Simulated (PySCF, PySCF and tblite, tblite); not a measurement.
# C₃H₅NO₂Si: a path driven as rotation about a bond, and NMR exchange

How fast is rotation about a bond in C₃H₅NO₂Si (`C=N[Si@@]1(O)C=CO1`), and when do the exchanging lines merge?

Programs: PySCF 2.14.0 with density-fitted response routines of our own, and tblite 0.8.0. All values are computed, except where a source is named. Atoms count from 0 throughout.

## 1. The starting structure

12 atoms, charge 0, multiplicity 1; geometry from: force field or distance geometry start.

Bonds of the start (Å): C0–H7 1.11, C0–H8 1.11, C0–N1 1.28, C4–C5 1.37, C4–H10 1.08, C5–H11 1.10, C5–O6 1.30, N1–Si2 1.71, O3–H9 0.96, Si2–C4 1.77, Si2–O3 1.64, Si2–O6 1.66.

## 2. GFN2-xTB relaxation, start minimum

Job settings and geometry (Å):

```
{"job": {"xc": "GFN2-xTB", "basis": "xTB", "kind": "relax"}, "charge": 0, "multiplicity": 1}
C     -2.279100    -0.831400     0.307000
N     -1.340900    -0.634700    -0.545400
Si     0.017500     0.259800    -0.002000
O     -0.411800     1.469100     1.016800
C      1.596100    -0.530600     0.137300
C      1.968000     0.138200    -0.995500
O      0.904900     0.834900    -1.282100
H     -2.300500    -0.450900     1.353900
H     -3.167400    -1.411000    -0.004700
H     -0.012700     2.313700     0.809500
H      2.092000    -1.242200     0.772700
H      2.935200     0.084400    -1.510500
```

On the command line:

```console
$ OMP_NUM_THREADS=1 python ens_run.py task.json out
```

The driver reads the study from task.json and runs its stages one after another.

Standard output:

```text
step      E/eV     max force
  0    -591.12447    4.331
  1    -591.51141    2.277
  2    -591.57853    1.294
  3    -591.62374    0.491
  4    -591.64919    0.442
  5    -591.67045    0.339
  6    -591.67941    0.274
  7    -591.68789    0.269
  8    -591.69542    0.302
  9    -591.70384    0.245
 10    -591.71053    0.211
 11    -591.71515    0.218
 12    -591.71920    0.206
 13    -591.72281    0.156
 14    -591.72593    0.169
 15    -591.72865    0.140
 16    -591.73107    0.152
 17    -591.73306    0.111
 18    -591.73482    0.113
 19    -591.73639    0.115
 20    -591.73804    0.128
 21    -591.73988    0.146
 22    -591.74194    0.135
 23    -591.74421    0.159
 24    -591.74674    0.165
 25    -591.74950    0.167
 26    -591.75260    0.172
 27    -591.75539    0.120
 28    -591.75752    0.116
 29    -591.75918    0.112
 30    -591.76114    0.147
 31    -591.76322    0.132
 32    -591.76490    0.097
 33    -591.76572    0.099
 34    -591.76646    0.099
 35    -591.76715    0.093
 36    -591.76772    0.054
 37    -591.76809    0.041
 38    -591.76843    0.064
 39    -591.76890    0.072
 40    -591.76962    0.129
 41    -591.77043    0.087
 42    -591.77129    0.090
 43    -591.77194    0.067
 44    -591.77259    0.060
 45    -591.77316    0.075
 46    -591.77400    0.103
 47    -591.77485    0.141
 48    -591.77570    0.128
 49    -591.77629    0.067
 50    -591.77663    0.055
 51    -591.77689    0.052
 52    -591.77720    0.067
 53    -591.77754    0.065
 54    -591.77784    0.041
 55    -591.77800    0.029
 56    -591.77806    0.019
 57    -591.77810    0.019
 58    -591.77815    0.018
 59    -591.77821    0.019
 60    -591.77828    0.019
 61    -591.77837    0.027
 62    -591.77848    0.029
 63    -591.77861    0.040
 64    -591.77875    0.035
 65    -591.77890    0.043
 66    -591.77907    0.038
 67    -591.77927    0.051
 68    -591.77952    0.033
 69    -591.77972    0.021
 70    -591.77980    0.035
 71    -591.77983    0.011
 72    -591.77985    0.007
 73    -591.77986    0.006
 74    -591.77986    0.007
 75    -591.77987    0.007
 76    -591.77989    0.009
 77    -591.77990    0.006
 78    -591.77990    0.005
 79    -591.77990    0.006
 80    -591.77991    0.006
 81    -591.77991    0.008
 82    -591.77992    0.009
 83    -591.77993    0.010
 84    -591.77994    0.010
 85    -591.77995    0.009
 86    -591.77997    0.008
 87    -591.77997    0.004
 88    -591.77997    0.002
```

The energy fell by 0.656 eV, and the atoms moved 0.30 Å (root mean square).

## 3. Relaxed scan, rotation

Job settings and geometry (Å):

```
{"job": {"xc": "GFN2-xTB", "basis": "xTB", "coordinate": [["t", [7, 0, 1, 2], 0.5], ["t", [8, 0, 1, 2], 0.5]], "kind": "drive"}, "charge": 0, "multiplicity": 1}
C     -2.384101    -0.842802     0.257198
N     -1.228046    -0.799690    -0.216286
Si     0.049710     0.297909     0.120980
O     -0.395054     1.556766     1.047909
C      1.754517    -0.506627     0.179335
C      1.942786     0.048887    -1.015140
O      0.819482     0.789341    -1.318538
H     -2.783805    -0.131165     0.981912
H     -3.050326    -1.636867    -0.066789
H      0.149288     2.341056     1.088818
H      2.385781    -1.168682     0.733807
H      2.740965     0.051187    -1.736196
```

Standard output:

```text
point  coordinate     E/eV
  0    -74.000     -591.75038
  1    -59.400     -591.66943
  2    -44.400     -591.56376
  3    -28.700     -591.48678
  4    -13.400     -591.49898
  5      1.500     -591.49935
  6     16.600     -591.51043
  7     31.700     -591.51904
  8     47.300     -591.59034
  9     62.200     -591.67423
 10     76.900     -591.73251
 11     91.400     -591.74607
```

The highest point is number 3, 6.1 kcal/mol above the first.

## 4. Nudged elastic band, leg 1

The job, as its differences from that of step 3:

```diff
@@ -1,2 +1,2 @@
-{"job": {"xc": "GFN2-xTB", "basis": "xTB", "coordinate": [["t", [7, 0, 1, 2], 0.5], ["t", [8, 0, 1, 2], 0.5]], "kind": "drive"}, "charge": 0, "multiplicity": 1}
+{"job": {"xc": "GFN2-xTB", "basis": "xTB", "kind": "neb"}, "charge": 0, "multiplicity": 1}
 C     -2.384101    -0.842802     0.257198
```

Standard output:

```text
image   E - E0 / eV
  0       0.0000
  1       0.0370
  2       0.1616
  3       0.2944
  4       0.1056
  5       0.0468
  6       0.0260
```

The highest point is number 3, 6.8 kcal/mol above the first.

## 5. Saddle search, leg 1

Job settings and geometry (Å):

```
{"job": {"xc": "GFN2-xTB", "basis": "xTB", "kind": "saddle"}, "charge": 0, "multiplicity": 1}
C     -2.443758    -0.932447     0.168427
N     -1.358295    -0.339749     0.164057
Si     0.100165     0.486364     0.276323
O     -0.063789     1.789839     1.225002
C      1.710033    -0.502725     0.174397
C      1.804009    -0.029791    -1.066175
O      0.724021     0.805515    -1.280886
H     -3.389402    -0.430548     0.394208
H     -2.513043    -1.997372    -0.071969
H      0.581208     2.492919     1.202677
H      2.342094    -1.198408     0.687241
H      2.506756    -0.143598    -1.873303
```

Standard output:

```text
step      E/eV     max force
  0    -591.48556   0.0718
  1    -591.49018   0.1186
  2    -591.49369   0.2690
  3    -591.49222   0.0744
  4    -591.49506   0.0885
  5    -591.49788   0.0965
  6    -591.50048   0.0681
  7    -591.50259   0.1439
  8    -591.50175   0.0335
  9    -591.50314   0.0503
 10    -591.50427   0.0605
 11    -591.50526   0.0423
 12    -591.50599   0.0913
 13    -591.50574   0.0217
 14    -591.50622   0.0322
 15    -591.50662   0.0383
 16    -591.50699   0.0265
 17    -591.50731   0.0587
 18    -591.50719   0.0128
 19    -591.50740   0.0202
 20    -591.50761   0.0241
 21    -591.50785   0.0166
 22    -591.50815   0.0387
 23    -591.50799   0.0071
 24    -591.50818   0.0136
 25    -591.50841   0.0152
 26    -591.50866   0.0099
 27    -591.50906   0.0244
 28    -591.50955   0.0287
 29    -591.51013   0.0300
 30    -591.51079   0.0300
 31    -591.51185   0.0347
 32    -591.51294   0.0536
 33    -591.51419   0.0524
 34    -591.51567   0.1077
 35    -591.51504   0.0457
 36    -591.51596   0.0249
 37    -591.51702   0.0500
 38    -591.51799   0.0569
 39    -591.51868   0.0711
 40    -591.51846   0.2448
 41    -591.51906   0.0281
 42    -591.51934   0.0217
 43    -591.51961   0.0312
 44    -591.51978   0.0338
 45    -591.51984   0.0097
 46    -591.51986   0.0024
lowest wavenumbers (cm-1): -246.6 68.8 105.6 159.2 178.1 199.0
```

Point group C1; 1 imaginary mode, 247i cm⁻¹, carried by N1, C0, H7, H8. It was not shown to link both ends.

At the saddle the angle C0–N1–Si2 (176°) is nearly straight.

## 6. Saddle search, leg 1

Job settings and geometry (Å):

```
{"job": {"xc": "GFN2-xTB", "basis": "xTB", "kind": "saddle"}, "charge": 0, "multiplicity": 1}
C     -2.433031    -0.945121     0.215793
N     -1.355691    -0.390244    -0.047996
Si     0.060764     0.484516     0.185961
O     -0.113351     1.783889     1.142823
C      1.663640    -0.517173     0.180682
C      1.857563    -0.002553    -1.031011
O      0.803043     0.844769    -1.305191
H     -3.318343    -0.400659     0.560032
H     -2.568250    -2.014932     0.045199
H      0.536586     2.483385     1.117707
H      2.245757    -1.234905     0.719488
H      2.621313    -0.090973    -1.783486
```

Standard output:

```text
step      E/eV     max force
  0    -591.48678   0.4592
  1    -591.48832   0.3600
  2    -591.48779   0.4889
  3    -591.48882   0.3463
  4    -591.49319   0.3374
  5    -591.48902   0.7251
  6    -591.49726   0.1639
  7    -591.50015   0.0992
  8    -591.50231   0.1693
  9    -591.50157   0.0351
 10    -591.50298   0.0489
 11    -591.50421   0.0400
 12    -591.50524   0.0910
 13    -591.50483   0.0209
 14    -591.50547   0.0324
 15    -591.50600   0.0383
 16    -591.50648   0.0262
 17    -591.50690   0.0567
 18    -591.50672   0.0135
 19    -591.50698   0.0202
 20    -591.50722   0.0239
 21    -591.50745   0.0166
 22    -591.50772   0.0384
 23    -591.50758   0.0078
 24    -591.50775   0.0129
 25    -591.50792   0.0152
 26    -591.50812   0.0099
 27    -591.50842   0.0240
 28    -591.50879   0.0287
 29    -591.50923   0.0311
 30    -591.50976   0.0389
 31    -591.51038   0.0188
 32    -591.51129   0.0451
 33    -591.51076   0.0108
 34    -591.51133   0.0171
 35    -591.51194   0.0188
 36    -591.51263   0.0135
 37    -591.51355   0.0291
 38    -591.51453   0.0340
 39    -591.51548   0.0356
 40    -591.51639   0.0339
 41    -591.51751   0.0348
 42    -591.51832   0.0598
 43    -591.51899   0.0564
 44    -591.51933   0.0991
 45    -591.51738   0.3434
 46    -591.51977   0.0188
 47    -591.51984   0.0126
 48    -591.51985   0.0087
 49    -591.51985   0.0079
 50    -591.51986   0.0022
lowest wavenumbers (cm-1): -246.9 67.8 105.0 159.1 177.2 197.7
```

Point group C1; 1 imaginary mode, 247i cm⁻¹, carried by N1, C0, H7, H8. It was not shown to link both ends.

At the saddle the angle C0–N1–Si2 (176°) is nearly straight.

## 7. DFT refinement, start: PBE0-D3(BJ)/def2-SVP

Job settings and geometry (Å):

```
{"job": {"xc": "PBE0", "basis": "def2-SVP", "kind": "refine"}, "charge": 0, "multiplicity": 1}
C     -2.384101    -0.842802     0.257198
N     -1.228046    -0.799690    -0.216286
Si     0.049710     0.297909     0.120980
O     -0.395054     1.556766     1.047909
C      1.754517    -0.506627     0.179335
C      1.942786     0.048887    -1.015140
O      0.819482     0.789341    -1.318538
H     -2.783805    -0.131165     0.981912
H     -3.050326    -1.636867    -0.066789
H      0.149288     2.341056     1.088818
H      2.385781    -1.168682     0.733807
H      2.740965     0.051187    -1.736196
```

Standard output:

```text
step      E/eV     max force
  0    -16632.54381   1.9396
  1    -16632.69351   0.8729
  2    -16632.73071   0.3155
  3    -16632.71493   1.3308
  4    -16632.73250   0.1827
  5    -16632.73441   0.0937
  6    -16632.73504   0.1802
  7    -16632.73547   0.1250
  8    -16632.73602   0.0479
  9    -16632.73616   0.0427
 10    -16632.73620   0.0091
```

Wall time 92 s (1 thread of Arm Neoverse V2, shared host); peak memory 0.56 GiB.

The energy fell by 0.192 eV, and the atoms moved 0.14 Å (root mean square).

**DFT refinement, saddle of leg 1: PBE0-D3(BJ)/def2-SVP**

Job settings and geometry (Å):

```
{"job": {"xc": "PBE0", "basis": "def2-SVP", "kind": "refine"}, "charge": 0, "multiplicity": 1}
C     -2.432318    -0.935638     0.192743
N     -1.370381    -0.309772     0.274795
Si     0.131064     0.440413     0.326355
O      0.004403     1.641049     1.404324
C      1.664141    -0.619100     0.017165
C      1.816644     0.090475    -1.098942
O      0.793208     1.011282    -1.161276
H     -3.108088    -0.821046    -0.659820
H     -2.759281    -1.623297     0.977907
H      0.474984     2.452208     1.224011
H      2.253924    -1.423558     0.405576
H      2.531700     0.096984    -1.902839
```

Standard output:

```text
step      E/eV     max force
  0    -16632.42045   1.8565
  1    -16632.55228   0.9066
  2    -16632.57399   0.5122
  3    -16632.56971   0.7098
  4    -16632.58095   0.1741
  5    -16632.57452   0.2964
  6    -16632.58274   0.1283
  7    -16632.58222   0.3067
  8    -16632.58349   0.0918
  9    -16632.58390   0.0200
 10    -16632.58365   0.1212
 11    -16632.58415   0.0575
 12    -16632.58403   0.0128
```

Wall time 1.8 min (1 thread of Arm Neoverse V2, shared host); peak memory 0.6 GiB.

The energy fell by 0.164 eV, and the atoms moved 0.12 Å (root mean square).

**DFT refinement, end: PBE0-D3(BJ)/def2-SVP**

Job settings and geometry (Å):

```
{"job": {"xc": "PBE0", "basis": "def2-SVP", "kind": "refine"}, "charge": 0, "multiplicity": 1}
C     -2.304867    -0.885820     0.157292
N     -1.611204     0.145301     0.070436
Si     0.049474     0.510160     0.313220
O      0.048556     1.663097     1.449165
C      1.531531    -0.639215     0.040395
C      1.705270     0.023746    -1.102100
O      0.735381     1.000085    -1.178122
H     -3.363024    -0.821980    -0.083531
H     -1.939375    -1.868535     0.465054
H      0.667694     2.384976     1.370229
H      2.081335    -1.470790     0.433029
H      2.404273    -0.037278    -1.917568
```

Standard output:

```text
step      E/eV     max force
  0    -16632.49769   1.5491
  1    -16632.63627   0.8728
  2    -16632.67774   0.8677
  3    -16632.64290   1.5427
  4    -16632.68684   0.1877
  5    -16632.69435   0.3673
  6    -16632.70012   0.5206
  7    -16632.70494   0.3885
  8    -16632.70496   0.5764
  9    -16632.71294   0.2529
 10    -16632.71443   0.2821
 11    -16632.71648   0.0978
 12    -16632.71755   0.2624
 13    -16632.72039   0.1537
 14    -16632.72136   0.1696
 15    -16632.72202   0.0384
 16    -16632.72229   0.1150
 17    -16632.72242   0.0595
 18    -16632.72261   0.0699
 19    -16632.72293   0.0440
 20    -16632.72331   0.0598
 21    -16632.72344   0.0425
 22    -16632.72348   0.0206
 23    -16632.72350   0.0037
```

Run time: 3.3 min. Hardware: 1 thread of Arm Neoverse V2, shared host; peak memory 0.57 GiB.

Gain 0.226 eV; displacement 0.26 Å root mean square.

## 8. Shieldings, start: PBE0/pcSseg-1

Job settings and geometry (Å):

```
{"job": {"kind": "nmr", "xc": "PBE0", "basis": "pcSseg-1", "pop": false}, "charge": 0, "multiplicity": 1}
C     -2.372410    -0.793479     0.253750
N     -1.218366    -0.882126    -0.253696
Si     0.076506     0.223146     0.057650
O     -0.506236     1.459920     0.981933
C      1.776617    -0.439370     0.213917
C      1.926696     0.077211    -1.026120
O      0.799500     0.739786    -1.436764
H     -2.685352     0.006770     0.954995
H     -3.147980    -1.541814     0.003885
H      0.116172     2.142005     1.250927
H      2.474126    -1.037364     0.793317
H      2.761927     0.044630    -1.736783
```

Standard output:

```text
coarse grid: 11216 points
cycle   1  E = -611.2923846475  dE =  1.190e+00  |g| = 9.603e-01  |ddm| = 3.296e+00
cycle   2  E = -611.0570863742  dE =  2.353e-01  |g| = 1.476e+00  |ddm| = 1.643e+00
cycle   3  E = -611.4585434993  dE = -4.015e-01  |g| = 1.742e-01  |ddm| = 1.113e+00
cycle   4  E = -611.4646299549  dE = -6.086e-03  |g| = 6.968e-02  |ddm| = 1.761e-01
cycle   5  E = -611.4656148526  dE = -9.849e-04  |g| = 2.591e-02  |ddm| = 6.671e-02
cycle   6  E = -611.4657664465  dE = -1.516e-04  |g| = 3.730e-03  |ddm| = 2.208e-02
cycle   7  E = -611.4657685353  dE = -2.089e-06  |g| = 2.157e-03  |ddm| = 3.823e-03
final grid: 105824 points
cycle   8  E = -611.5240568936  dE = -1.818e-05  |g| = 9.179e-03  |ddm| = 1.776e-02
cycle   9  E = -611.5240331442  dE =  2.375e-05  |g| = 1.445e-02  |ddm| = 1.471e-02
cycle  10  E = -611.5240727122  dE = -3.957e-05  |g| = 1.619e-03  |ddm| = 9.935e-03
cycle  11  E = -611.5240732761  dE = -5.639e-07  |g| = 3.626e-04  |ddm| = 1.467e-03
cycle  12  E = -611.5240732999  dE = -2.382e-08  |g| = 1.369e-04  |ddm| = 3.301e-04
cycle  13  E = -611.5240733041  dE = -4.217e-09  |g| = 2.243e-05  |ddm| = 1.154e-04
cycle  14  E = -611.5240733042  dE = -8.322e-11  |g| = 1.032e-05  |ddm| = 2.675e-05
converged SCF energy = -611.5240733042

GIAO shielding tensors (ppm)
atom      isotropic    diamagn.    paramagn.     s11        s22        s33       span
  0 C       -0.534     251.634    -252.168   -102.884    -28.226    129.509    232.393
  1 N     -147.069     329.281    -476.350   -520.562   -173.582    252.936    773.499
  2 Si     380.500     881.090    -500.591    356.156    365.460    419.882     63.726
  3 O      277.188     390.202    -113.014    248.560    277.545    305.459     56.900
  4 C       83.150     261.117    -177.967    -16.041    115.207    150.286    166.327
  5 C        6.575     255.649    -249.073   -123.385     35.216    107.896    231.281
  6 O      145.306     399.736    -254.430     60.674    158.500    216.744    156.070
  7 H       22.306      28.997      -6.691     20.009     20.620     26.290      6.281
  8 H       22.457      26.836      -4.379     21.580     22.313     23.478      1.898
  9 H       28.926      30.829      -1.904     21.801     24.039     40.937     19.136
 10 H       26.299      32.036      -5.738     24.307     26.048     28.542      4.235
 11 H       23.359      29.098      -5.739     22.058     22.110     25.909      3.851
```

It took 11 s on 1 thread of Arm Neoverse V2, shared host; peak memory 0.73 GiB.

This run: HOMO -6.86 eV, LUMO -1.18 eV; dipole 2.07 D.

## 9. Shieldings, saddle of leg 1: PBE0/pcSseg-1

Job settings and geometry (Å):

```
{"job": {"kind": "nmr", "xc": "PBE0", "basis": "pcSseg-1", "pop": false}, "charge": 0, "multiplicity": 1}
C     -2.448883    -0.938868     0.205677
N     -1.358556    -0.339121     0.162314
Si     0.133459     0.404202     0.272861
O     -0.032927     1.614142     1.380739
C      1.631722    -0.620175     0.016295
C      1.810479     0.161263    -1.072513
O      0.827772     1.102268    -1.185270
H     -3.118019    -1.018745    -0.676969
H     -2.827280    -1.431492     1.126576
H      0.563988     2.357824     1.250096
H      2.232764    -1.453190     0.369985
H      2.585481     0.161891    -1.849792
```

Standard output:

```text
coarse grid: 11216 points
cycle   1  E = -611.2834161349  dE =  1.237e+00  |g| = 9.689e-01  |ddm| = 3.311e+00
cycle   2  E = -611.0402125275  dE =  2.432e-01  |g| = 1.493e+00  |ddm| = 1.657e+00
cycle   3  E = -611.4527284111  dE = -4.125e-01  |g| = 1.696e-01  |ddm| = 1.140e+00
cycle   4  E = -611.4587524174  dE = -6.024e-03  |g| = 6.480e-02  |ddm| = 1.748e-01
cycle   5  E = -611.4595879664  dE = -8.355e-04  |g| = 2.713e-02  |ddm| = 6.273e-02
cycle   6  E = -611.4597498594  dE = -1.619e-04  |g| = 4.100e-03  |ddm| = 2.223e-02
cycle   7  E = -611.4597520296  dE = -2.170e-06  |g| = 2.544e-03  |ddm| = 4.220e-03
final grid: 105824 points
cycle   8  E = -611.5186684179  dE = -2.037e-05  |g| = 8.717e-03  |ddm| = 1.654e-02
cycle   9  E = -611.5186488201  dE =  1.960e-05  |g| = 1.331e-02  |ddm| = 1.360e-02
cycle  10  E = -611.5186830149  dE = -3.419e-05  |g| = 1.350e-03  |ddm| = 8.999e-03
cycle  11  E = -611.5186833890  dE = -3.741e-07  |g| = 3.574e-04  |ddm| = 1.257e-03
cycle  12  E = -611.5186834115  dE = -2.247e-08  |g| = 1.407e-04  |ddm| = 3.273e-04
cycle  13  E = -611.5186834158  dE = -4.336e-09  |g| = 2.945e-05  |ddm| = 1.213e-04
cycle  14  E = -611.5186834160  dE = -1.371e-10  |g| = 1.384e-05  |ddm| = 2.875e-05
converged SCF energy = -611.5186834160

GIAO shielding tensors (ppm)
atom      isotropic    diamagn.    paramagn.     s11        s22        s33       span
  0 C       15.780     252.046    -236.266    -54.713    -28.306    130.359    185.073
  1 N     -163.276     328.392    -491.669   -596.458   -151.217    257.846    854.304
  2 Si     395.110     880.292    -485.182    343.346    415.296    426.687     83.341
  3 O      285.410     387.326    -101.916    262.316    292.937    300.979     38.663
  4 C       84.224     260.826    -176.602    -14.249    123.069    143.850    158.099
  5 C        7.796     255.733    -247.937   -122.774     33.784    112.378    235.152
  6 O      130.841     401.368    -270.527     55.603    154.489    182.430    126.828
  7 H       22.391      27.917      -5.526     20.822     22.441     23.908      3.086
  8 H       22.257      27.674      -5.417     20.721     21.817     24.233      3.512
  9 H       29.245      29.981      -0.736     21.218     25.015     41.502     20.284
 10 H       26.430      32.188      -5.757     24.387     26.020     28.885      4.498
 11 H       23.549      29.293      -5.744     22.114     22.524     26.008      3.894
```

Wall time 11 s (1 thread of Arm Neoverse V2, shared host); peak memory 0.75 GiB.

This run: HOMO -6.64 eV, LUMO -1.39 eV; dipole 1.18 D.

[end of part 1 of 2]
